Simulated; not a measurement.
# Zr2Ti3C5: properties of a relaxed candidate, part 3 of 3

This session takes a relaxed cell of Zr2Ti3C5 and sets out to compute bands, density of states and charges, tighten the relaxation and test it by its phonons.

DFT PBE, scalar-relativistic, plane waves, PAW.

## (4) Variant: hubbard.sites [{species: Ti, l: d, u_eff: 8.0}], hubbard.double_counting fll

The input, input.yaml:

```yaml
crystal:
  lattice:
    - [-1.5873324271, 2.2584189835, 7.9354723782]
    - [1.5873324271, -2.2584189835, 7.9354723782]
    - [1.5873324271, 2.2584189835, -7.9354723782]
  atoms:
    - { symbol: Zr, position: [0.1971902536, 0.1971902536, 0.0] }
    - { symbol: Zr, position: [0.8028097464, 0.8028097464, 0.0] }
    - { symbol: Ti, position: [0.4042354152, 0.4042354152, 0.0] }
    - { symbol: Ti, position: [0.0, 0.0, 0.0] }
    - { symbol: Ti, position: [0.5957645848, 0.5957645848, 0.0] }
    - { symbol: C, position: [0.9062983249, 0.4062983249, 0.5] }
    - { symbol: C, position: [0.5, 0.0, 0.5] }
    - { symbol: C, position: [0.0937016751, 0.5937016751, 0.5] }
    - { symbol: C, position: [0.6942040944, 0.1942040944, 0.5] }
    - { symbol: C, position: [0.3057959056, 0.8057959056, 0.5] }
basis:
  ecutwfc: 420
kpoints:
  mp_grid: { grid: [14, 14, 14] }
hamiltonian:
  xc: pbe
  hubbard: { sites: [{ species: Ti, l: d, u_eff: 8.0 }], double_counting: fll }
scf:
  occupations: { method: fermi_dirac, width: 0.15 }
output:
  forces: true
  eigenvalues: true
  stress: true
```

Command:

```
dft run input.yaml --threads 4 --pin off --max-ram 8192MiB --backend cpu --events-out ev --progress --plain --runs-dir out
```

What it wrote, shortened:

```text
Warning: RAYON_NUM_THREADS=4 ignored (pool sized by the plan → 4); use --threads N
[...]
Zr: projections on atomic orbitals take those of the free atom [Ar 3d10] 4s2 4p6 4d2 5s2, of charge +0.00 (hamiltonian.pseudopotentials.projection_atoms); the dataset's partial waves leave at most 4.4e-6 of an orbital's norm unspanned inside its sphere
[...]
  atom   5  Ti     0.00000000     0.00000000     0.54817592
  atom   6  C      0.00000000     0.00000000    -0.08204712
  atom   7  C      0.00000000     0.00000000     0.00000000
  atom   8  C      0.00000000     0.00000000     0.08204712
[...]
--- Stress (GPa, compression-positive) ---
        8.842302       0.000000       0.000000
        0.000000       9.428415       0.000000
        0.000000       0.000000       8.475330
  P = ⅓ Tr σ = 8.9153 GPa (89.153 kbar)
--- Band table (eV; the first three rows and the last of 428) ---
[...]
Occupation matrices written to <dir>
```

Run time: 3.4 min. Hardware: 4 threads of Intel Xeon at 2.50GHz (Skylake/Cascade Lake), shared host; peak memory 3.8 GiB.

| run | ending | energy change | pressure (GPa) | gap (eV) | force (eV/Å) | cycles | time |
| --- | --- | --- | --- | --- | --- | --- | --- |
| step 3 | converged | 0 | 0.0 | 0.00 | 0.00 | 33 | 7.3 min |
| variant | converged | +2.16 eV/atom (Hubbard term changed: no physical gain or loss) | 8.9 | 0.00 | 0.55 | 12 | 3.4 min |

Changing the Hubbard U and double counting of the Hubbard term moves the energy by +2.16 eV/atom, and the pressure goes from 0.0 to 8.9 GPa and the largest force goes from 0.00 to 0.55 eV/Å. The U term adds an energy of its own, so the shift says nothing about which run is better.

## (5) Linear response at Γ

The input, input.yaml:

```yaml
crystal:
  lattice:
    - [-1.5873324271, 2.2584189835, 7.9354723782]
    - [1.5873324271, -2.2584189835, 7.9354723782]
    - [1.5873324271, 2.2584189835, -7.9354723782]
  atoms:
    - { symbol: Zr, position: [0.1971902536, 0.1971902536, 0.0] }
    - { symbol: Zr, position: [0.8028097464, 0.8028097464, 0.0] }
    - { symbol: Ti, position: [0.4042354152, 0.4042354152, 0.0] }
    - { symbol: Ti, position: [0.0, 0.0, 0.0] }
    - { symbol: Ti, position: [0.5957645848, 0.5957645848, 0.0] }
    - { symbol: C, position: [0.9062983249, 0.4062983249, 0.5] }
    - { symbol: C, position: [0.5, 0.0, 0.5] }
    - { symbol: C, position: [0.0937016751, 0.5937016751, 0.5] }
    - { symbol: C, position: [0.6942040944, 0.1942040944, 0.5] }
    - { symbol: C, position: [0.3057959056, 0.8057959056, 0.5] }
basis:
  ecutwfc: 420
kpoints:
  mp_grid: { grid: [14, 14, 14] }
hamiltonian:
  xc: pbe
scf:
  occupations: { method: fermi_dirac, width: 0.15 }
output:
  eigenvalues: true
phonons:
  method: dfpt
  eigenvectors: true
```

Command:

```
dft run input.yaml --threads 4 --pin off --max-ram 8192MiB --backend cpu --events-out ev --progress --plain --runs-dir out
```

What it wrote:

```text
Warning: RAYON_NUM_THREADS=4 ignored (pool sized by the plan → 4); use --threads N
band count auto-derived: 52 (N_el = 80.0; filled up to band 40; 50 by the electrons, moments and atoms)
zone centre: on kpoints.mp_grid the ground state, and the responses unless they are solved on pairs of k-points, stand on 428 of the mesh's 2744 k-points, reduced under 4 symmetry operations, with k and −k counted as one. Each operation leaves every solved displacement unchanged or reverses it
Engine: dft, x86_64-unknown-linux-gnu
Pseudopotentials: kind: paw
Pseudopotential: Zr, paw, valence charge 12, recommended cutoff 420 eV (normal), Zr.paw
Pseudopotential: Ti, paw, valence charge 12, recommended cutoff 420 eV (normal), Ti.paw
Pseudopotential: C, paw, valence charge 4, recommended cutoff 420 eV (normal), C.paw
Functional definition: PBE
  parameter kappa = 0.804
  parameter beta = 0.06672455060314922
  exchange = pbe_x(kappa = kappa, mu = beta*pi^2/3)
  correlation = pbe_c(beta = beta)
Crystal: 10 atoms, lattice volume = 113.790 Å³
Basis set: ecut = 420 eV, 2229 PW (Γ), exchange–correlation on 120×120×120 points (8 copies of the dense FFT grid, shifted against one another)
Bands: 52, of which v1, the nominal top of the filled ones, is band 40 counted from 1 (39 counted from 0)
Symmetry: 8 space group operations
k-points: 428 of 2744 (irreducible under 4 space group operations, time reversal used)
Non-local potential: Zr, projectors of the file, l = 0: 3, l = 1: 2, l = 2: 2, l = 3: 2
Non-local potential: Ti, projectors of the file, l = 0: 3, l = 1: 2, l = 2: 3, l = 3: 1
Non-local potential: C, projectors of the file, l = 0: 2, l = 1: 2, l = 2: 1
PAW form: soft (Blöchl's): semilocal exchange-correlation on the pseudo side does not see the compensation charge
PAW one-centre angular grid: Zr, 590 points (default); XC on 64 Gauss nodes
PAW one-centre angular grid: Ti, 590 points (default); XC on 64 Gauss nodes
PAW one-centre angular grid: C, 110 points (default); XC on 64 Gauss nodes
Initial density: superposition of atomic densities (neutral atoms: chi_scale 0, normalization atom), corrected by the library's trained network
Initial wavefunctions: pseudopotential atomic-orbital guess
Functional: x = pbe(κ = 0.804, μ = 0.2195149727645171), c = pbe(β = 0.06672455060314922)
SCF iter   1: F=—  HF=-17129.197096 eV  |F-HF|=—  |Δ(HF+E_count)|=         —  Δρ=3.57e-3  dr2=1.64e-2  ethr=1.77e-3  ⟨swp⟩=4.0  Hψ=79233  notcnv=0
preconditioner: auto → Kerker (q_TF=auto, 2.573 Å⁻¹)  [metal: Δε(μ)=0.003 eV  Ē_g=6.863 eV  σ=0.150 eV  W_gap=0.01  n_scr=38 (ndim 8)  ℏωp=22.0 eV  f_vac=0.000  D(μ)=1.68/eV (n_scr^D=8)]
SCF iter   2: F=—  HF=-17129.194288 eV  |F-HF|=—  |Δ(HF+E_count)|=   2.81e-3  Δρ=1.68e-3  dr2=3.79e-3  ethr=2.05e-5  ⟨swp⟩=1.9  Hψ=29843  notcnv=0
SCF iter   3: F=—  HF=-17129.193734 eV  |F-HF|=—  |Δ(HF+E_count)|=   5.54e-4  Δρ=4.14e-4  dr2=3.92e-4  ethr=4.74e-6  ⟨swp⟩=2.1  Hψ=26800  notcnv=0
SCF iter   4: F=—  HF=-17129.193677 eV  |F-HF|=—  |Δ(HF+E_count)|=   5.68e-5  Δρ=1.10e-4  dr2=5.22e-5  ethr=4.90e-7  ⟨swp⟩=2.0  Hψ=27565  notcnv=0
SCF iter   5: F=—  HF=-17129.193673 eV  |F-HF|=—  |Δ(HF+E_count)|=   3.73e-6  Δρ=3.17e-5  dr2=3.39e-6  ethr=6.53e-8  ⟨swp⟩=1.3  Hψ=22554  notcnv=0
SCF iter   6: F=—  HF=-17129.193645 eV  |F-HF|=—  |Δ(HF+E_count)|=   2.84e-5  Δρ=7.81e-6  dr2=2.03e-7  ethr=4.24e-9  ⟨swp⟩=2.4  Hψ=32616  notcnv=0
SCF iter   7: F=—  HF=-17129.193645 eV  |F-HF|=—  |Δ(HF+E_count)|=   2.75e-8  Δρ=2.58e-6  dr2=7.45e-9  ethr=2.53e-10  ⟨swp⟩=2.2  Hψ=32825  notcnv=0
SCF iter   8: F=—  HF=-17129.193645 eV  |F-HF|=—  |Δ(HF+E_count)|=  8.37e-10  Δρ=5.91e-7  dr2=2.98e-10  ethr=9.31e-12  ⟨swp⟩=2.0  Hψ=37346  notcnv=0
SCF iter   9: F=—  HF=-17129.193645 eV  |F-HF|=—  |Δ(HF+E_count)|=  2.18e-11  Δρ=1.42e-7  dr2=1.71e-11  ethr=1.00e-12  ⟨swp⟩=2.9  Hψ=38022  notcnv=0
SCF iter  10: F=-17129.193645 eV  HF=-17129.193645 eV  |F-HF|=0.00e0  |Δ(HF+E_count)|=    0.00e0  Δρ=3.04e-8  dr2=1.01e-12  ethr=1.00e-12  ⟨swp⟩=5.1  Hψ=80460  notcnv=0
the search or the solves at the SCF's close seem to have found levels that the self-consistency loop had missed (the run counts 1). By its estimate they hold under 1e-12 electrons; where the run keeps them, the occupations were computed again with them
SCF 1 converged in 10 iterations: F = -17129.193645 eV  dr2 = 1.01e-12
DFPT response loops at Γ: preconditioner auto → Kerker (q_TF=auto, 2.573 Å⁻¹) (partly filled bands, converged f_vac=0.000); β = 1.00, the filter's whole step (`scf.mixing.beta` (0.50) is not read by the response loops under this deck's `scf.mixing.preconditioner`; to damp them name `kerker` or `kerker_dos`, under which they read `scf.mixing.beta`, and type it under 1.00, their step now; both keys bind the ground state too); Broyden in place of MSR1
the response loops of the zone centre start from zero, take more passes and end by a threshold: the memory limit or budget leaves too little room for the subspace of the ground state's own states beside the solves, or none could be made (phonons.method)
```

Run time: 59 min. Hardware: 4 threads of Intel Xeon at 2.50GHz (Skylake/Cascade Lake), shared host.

The run hit its time limit, so its numbers aren't used.

## (6) Summary of results

What follows sums up all 3 parts.

| quantity | value |
| --- | --- |
| gap | none (metal) |
| states at the Fermi level | 1.33 per eV per cell |
| Bader charges | Zr +1.87, Ti +1.70 to +1.71, C -1.80 to -1.71 e |

Bands cross the Fermi level: a metal at this level of theory. Of the projected weight within 0.25 eV of the Fermi level, the largest part is C 2p (56 %) and Ti 3d (28 %). Bader charges go up to 1.9 e.
